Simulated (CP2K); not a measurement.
# HF/3-21G run of I2 (iodine), part 2 of 2

CP2K 2026.2.

### Step 3. The distorted shape

The input, mol.inp:

```
&GLOBAL
  PROJECT_NAME mol
  RUN_TYPE ENERGY
  PRINT_LEVEL MEDIUM
&END GLOBAL

&FORCE_EVAL
  METHOD Quickstep
  &DFT
    BASIS_SET_FILE_NAME ./3_21g.basis
    POTENTIAL_FILE_NAME POTENTIAL
    &QS
      METHOD GAPW
      EPS_DEFAULT 1.0E-10
    &END QS
    &MGRID
      CUTOFF 280
      REL_CUTOFF 50
      NGRIDS 4
    &END MGRID
    &POISSON
      PERIODIC NONE
      POISSON_SOLVER MULTIPOLE
    &END POISSON
    &SCF
      SCF_GUESS ATOMIC
      EPS_SCF 1.0E-07
      MAX_SCF 100
      ADDED_MOS 3
      &DIAGONALIZATION
        ALGORITHM STANDARD
      &END DIAGONALIZATION
      &MIXING
        METHOD DIRECT_P_MIXING
        ALPHA 0.4
      &END MIXING
    &END SCF
    &XC
      &XC_FUNCTIONAL NONE
      &END XC_FUNCTIONAL
      &HF
        FRACTION 1
        &SCREENING
          EPS_SCHWARZ 1.0E-10
        &END SCREENING
        &MEMORY
          MAX_MEMORY 1050
        &END MEMORY
      &END HF
    &END XC
    &PRINT
      &MOMENTS
        PERIODIC F
        REFERENCE COM
        MAX_MOMENT 1
      &END MOMENTS
      &MO ON
        ENERGIES T
        OCCUPATION_NUMBERS T
        NDIGITS 6
        &EACH
          QS_SCF 0
        &END EACH
        ADD_LAST NUMERIC
      &END MO
      &LOWDIN ON
      &END LOWDIN
      &HIRSHFELD OFF
      &END HIRSHFELD
    &END PRINT
  &END DFT
  &SUBSYS
    &CELL
      ABC 7 7 10.5
      PERIODIC NONE
    &END CELL
    &COORD
      SCALED T
      I    0.50000000   0.50000000   0.33560000
      I    0.50000000   0.50000000   0.66440000
    &END COORD
    &KIND I
      BASIS_SET 3-21G
      POTENTIAL ALL
      LEBEDEV_GRID 194
      RADIAL_GRID 100
    &END KIND
  &END SUBSYS
&END FORCE_EVAL
```

On the command line:

```
$ OMP_NUM_THREADS=1 cp2k.psmp mol.inp > mol.out
```

Standard output:

```text
CP2K| version string:                                       CP2K version 2026.2
 CP2K| Input file name                                                   mol.inp

 GLOBAL| Basis set file name                                       ./3_21g.basis
 GLOBAL| Potential file name                                           POTENTIAL
 GLOBAL| Coordinate file name                                      __STD_INPUT__
 GLOBAL| Method name                                                        CP2K
 GLOBAL| Project name                                                        mol
 GLOBAL| Run type                                                         ENERGY
 GLOBAL| FFT library                                                       FFTW3
 GLOBAL| Diagonalization library                                       ScaLAPACK
 GLOBAL| Global print level                                               MEDIUM
 GLOBAL| Total number of message passing processes                             1
 GLOBAL| Number of threads for this process                                    1
 GLOBAL| CPU model name                                                  UNKNOWN

 CELL| Volume [angstrom^3]:                                           514.500000
 CELL| Vector a [angstrom]:       7.000     0.000     0.000   |a| =     7.000000
 CELL| Vector b [angstrom]:       0.000     7.000     0.000   |b| =     7.000000
 CELL| Vector c [angstrom]:       0.000     0.000    10.500   |c| =    10.500000
 CELL| Angle (b,c), alpha [degree]:                                    90.000000
 CELL| Angle (a,c), beta  [degree]:                                    90.000000
 CELL| Angle (a,b), gamma [degree]:                                    90.000000
 CELL| Numerically orthorhombic:                                             YES
 CELL| Periodicity                                                          NONE

 GENERATE|  Preliminary Number of Bonds generated:                             0
 GENERATE|  Achieved consistency in connectivity generation.

 PW_GRID| Information for grid number                                          1
 PW_GRID| Cutoff [a.u.]                                                     28.9
 PW_GRID| spherical cutoff:                                                   NO
 PW_GRID|   Bounds   1              0      49                Points:          50
 PW_GRID|   Bounds   2              0      49                Points:          50
 PW_GRID|   Bounds   3              0      49                Points:          50
 PW_GRID| Volume element (a.u.^3)  0.2778E-01     Volume (a.u.^3)      3472.0181
 PW_GRID| Grid span                                                    HALFSPACE

 DFT| Spin restricted Kohn-Sham (RKS) calculation                            RKS
 DFT| Multiplicity                                                             1
 DFT| Number of spin states                                                    1
 DFT| Charge                                                                   0
 DFT| Self-interaction correction (SIC)                                       NO
 DFT| Cutoffs: density                                              1.000000E-10
 DFT|          gradient                                             1.000000E-10
 DFT|          tau                                                  1.000000E-10
 DFT|          cutoff_smoothing_range                               0.000000E+00
 DFT| XC density smoothing                                                  NONE
 DFT| XC derivatives                                                          PW

 FUNCTIONAL| NO EXCHANGE-CORRELATION FUNCTIONAL USED.

 QS| Method:                                                                GAPW
 QS| Density plane wave grid type                        NON-SPHERICAL FULLSPACE
 QS| Number of grid levels:                                                    4
 QS| Density cutoff [a.u.]:                                                140.0
 QS| Multi grid cutoff [a.u.]: 1) grid level                               140.0
 QS|                           2) grid level                                46.7
 QS|                           3) grid level                                15.6
 QS|                           4) grid level                                 5.2
 QS| Grid level progression factor:                                          3.0
 QS| Relative density cutoff [a.u.]:                                        25.0
 QS| Interaction thresholds: eps_pgf_orb:                                1.0E-05
 QS|                         eps_filter_matrix:                          0.0E+00
 QS|                         eps_core_charge:                            1.0E-12
 QS|                         eps_rho_gspace:                             1.0E-10
 QS|                         eps_rho_rspace:                             1.0E-10
 QS|                         eps_gvg_rspace:                             1.0E-05
 QS|                         eps_ppl:                                    1.0E-02
 QS|                         eps_ppnl:                                   1.0E-07
 QS| GAPW|      One center basis from orbital basis primitives
 QS| GAPW|                   eps_fit:                                    1.0E-04
 QS| GAPW|                   eps_iso:                                    1.0E-12
 QS| GAPW|                   eps_svd:                                    1.0E-08
 QS| GAPW|                   eps_cpc:                                    1.0E-10
 QS| GAPW|   atom-r-grid: quadrature:                                     GC_LOG
 QS| GAPW|      atom-s-grid:  max l :                                          4
 QS| GAPW|      max_l_rho0 :                                                   2

 ATOMIC KIND INFORMATION
[... 118 lines left out ...]
  Step     Update method      Time    Convergence         Total energy    Change
[... 1 line left out ...]
  Decoupling Energy:                                              -0.0000000296

     1 P_Mix/Diag. 0.40E+00    2.1     0.33165121    -13774.3615608192 -1.38E+04
  Decoupling Energy:                                              -0.0000000329
     2 P_Mix/Diag. 0.40E+00    0.1     0.20907708    -13774.4180123471 -5.65E-02
  Decoupling Energy:                                              -0.0000000349
     3 P_Mix/Diag. 0.40E+00    0.1     0.13337094    -13774.4715807400 -5.36E-02
  Decoupling Energy:                                              -0.0000000362
     4 P_Mix/Diag. 0.40E+00    0.1     0.08602835    -13774.5110837722 -3.95E-02
  Decoupling Energy:                                              -0.0000000369
     5 DIIS/Diag.  0.34E-02    0.1     0.06782452    -13774.5375605198 -2.65E-02
  Decoupling Energy:                                              -0.0000000383
     6 DIIS/Diag.  0.24E-03    0.1     0.00137371    -13774.5816310257 -4.41E-02
  Decoupling Energy:                                              -0.0000000383
     7 DIIS/Diag.  0.30E-03    0.1     0.00103289    -13774.5816308861  1.40E-07
  Decoupling Energy:                                              -0.0000000383
     8 DIIS/Diag.  0.11E-03    0.1     0.00027625    -13774.5816312786 -3.93E-07
  Decoupling Energy:                                              -0.0000000383
     9 DIIS/Diag.  0.43E-05    0.1     0.00000668    -13774.5816313356 -5.70E-08
  Decoupling Energy:                                              -0.0000000383
    10 DIIS/Diag.  0.96E-06    0.1     0.00000154    -13774.5816313357 -8.73E-11
  Decoupling Energy:                                              -0.0000000383
    11 DIIS/Diag.  0.12E-06    0.1     0.00000006    -13774.5816313356  5.46E-12

  *** SCF run converged in    11 steps ***

  Electronic density on regular grids:        -55.3004829020       50.6995170980
  Core density on regular grids:              106.0000000000        0.0000000000
  Hard and soft densities (Lebedev):         -105.9492527758      -55.2497355387
  Total Rho_soft + Rho1_hard - Rho1_soft     -106.0000001391
  Total charge density (r-space):              -0.0000001391
  Total Rho_soft + Rho0_soft (g-space):        -0.0000006732

  Overlap energy of the core charge distribution:               0.00000000000000
  Self energy of the core charge distribution:              -3169.61708037129574
  Core Hamiltonian energy:                                 -12008.48586759207683
  Hartree energy:                                             415.33703083276646
  Exchange-correlation energy:                                  0.00000000000000
  Hartree-Fock Exchange energy:                              -347.47712942786762

  GAPW| Exc from hard and soft atomic rho1:                     0.00000000000000
  GAPW| local Eh = 1 center integrals:                       1335.66141522282487

  Total energy:                                            -13774.58163133564813

 MO| EIGENVALUES AND OCCUPATION NUMBERS
 MO|
 MO|  Index      Eigenvalue [a.u.]        Eigenvalue [eV]             Occupation
 MO|      1           -1170.035483          -31838.284661               2.000000
 MO|      2           -1170.035264          -31838.278687               2.000000
 MO|      3            -180.076557           -4900.132329               2.000000
[... 52 lines of this table left out ...]
 MO|     56               0.518075              14.097530               0.000000
 MO| Sum:                                                             106.000000
 MO| E(Fermi):           -0.369375 a.u.        -10.051218 eV
 MO| Band gap:            0.265039 a.u.          7.212088 eV

 !-----------------------------------------------------------------------------!
                     Mulliken Population Analysis

 #  Atom  Element  Kind  Atomic population                           Net charge
       1     I        1         53.000000                              0.000000
       2     I        1         53.000000                             -0.000000
 # Total charge                            106.000000                 -0.000000

 !-----------------------------------------------------------------------------!

 LOWDIN POPULATION ANALYSIS

 #  Atom  Element  Kind  Atomic population                           Net charge
       1     I        1         53.000000                              0.000000
       2     I        1         53.000000                             -0.000000
 # Total charge                            106.000000                 -0.000000

 ELECTRIC/MAGNETIC MOMENTS
  Reference Point [Bohr]              6.61404147      6.61404147      9.92106220
  Charges
    Electronic=   -106.00000000    Core=   106.00000000    Total=    -0.00000000
  Dipoles are based on the traditional operator.
  Dipole moment [Debye]
    X=  0.8061467E-09 Y=  0.8060652E-09 Z= -0.2572223E-10  Total=      0.0000000

 ENERGY| Total FORCE_EVAL ( QS ) energy [hartree]         -13774.581631335648126

 MEMORY| Estimated peak process memory [MiB]                                 354

 -------------------------------------------------------------------------------
 ----                             MULTIGRID INFO                            ----
 -------------------------------------------------------------------------------
 count for grid        1:           4305          cutoff [a.u.]          140.00
 count for grid        2:            242          cutoff [a.u.]           46.67
 count for grid        3:             65          cutoff [a.u.]           15.56
 count for grid        4:              8          cutoff [a.u.]            5.19
 total gridlevel count  :           4620

 -------------------------------------------------------------------------------
 -                                                                             -
 -                                T I M I N G                                  -
 -                                                                             -
 -------------------------------------------------------------------------------
 SUBROUTINE                       CALLS  ASD         SELF TIME        TOTAL TIME
                                MAXIMUM       AVERAGE  MAXIMUM  AVERAGE  MAXIMUM
 CP2K                                 1  1.0    0.009    0.009    3.728    3.728
 qs_energies                          1  2.0    0.000    0.000    3.572    3.572
 scf_env_do_scf                       1  3.0    0.000    0.000    3.508    3.508
 scf_env_do_scf_inner_loop           11  4.0    0.001    0.001    3.508    3.508
 qs_ks_update_qs_env                 11  5.0    0.000    0.000    3.142    3.142
 rebuild_ks_matrix                   11  6.0    0.000    0.000    3.141    3.141
 qs_ks_build_kohn_sham_matrix        11  7.0    0.001    0.001    3.141    3.141
 hfx_ks_matrix                       11  8.0    0.000    0.000    2.184    2.184
 integrate_four_center               11  9.0    0.002    0.002    2.183    2.183
 integrate_four_center_main          11 10.0    0.001    0.001    1.702    1.702
 integrate_four_center_bin           11 11.0    1.701    1.701    1.701    1.701
 fft_wrap_pw1pw2                    126  9.3    0.001    0.001    0.745    0.745
 fft_wrap_pw1pw2_140                 57 10.2    0.013    0.013    0.688    0.688
 fft3d_s                            127 11.2    0.451    0.451    0.459    0.459
 qs_rho_update_rho_low               12  5.0    0.000    0.000    0.402    0.402
 -------------------------------------------------------------------------------

 -------------------------------------------------------------------------------
```

Wall time 4.2 s (1 thread of Arm Neoverse V2, shared host); peak memory 0.34 GiB.

### Step 4. Results

The summary covers parts 1 to 2.

At HF/3-21G:

| quantity | value |
| --- | --- |
| first shape: total energy | -13774.60525 Eh |
| first shape: dipole moment | 0.00 D |
| first shape: HOMO energy | -9.48 eV |
| first shape: LUMO energy | -0.21 eV |
| first shape: HOMO–LUMO gap | 9.28 eV |
| distorted shape: total energy | -13774.58163 Eh |
| distorted shape: dipole moment | 0.00 D |
| distorted shape: HOMO energy | -10.05 eV |
| distorted shape: LUMO energy | -2.84 eV |
| distorted shape: HOMO–LUMO gap | 7.21 eV |
| energy change with the I1–I2 bond stretched from 2.656 to 3.452 Å | 0.643 eV |

**Reading.** With the I1–I2 bond stretched from 2.656 to 3.452 Å the energy rises by 0.64 eV (14.8 kcal/mol). The first shape isn't relaxed at this level, so the change isn't measured from a minimum. Relativity is left out (first shape) although the molecule holds a heavy atom. Relativity is left out (distorted shape) although the molecule holds a heavy atom.
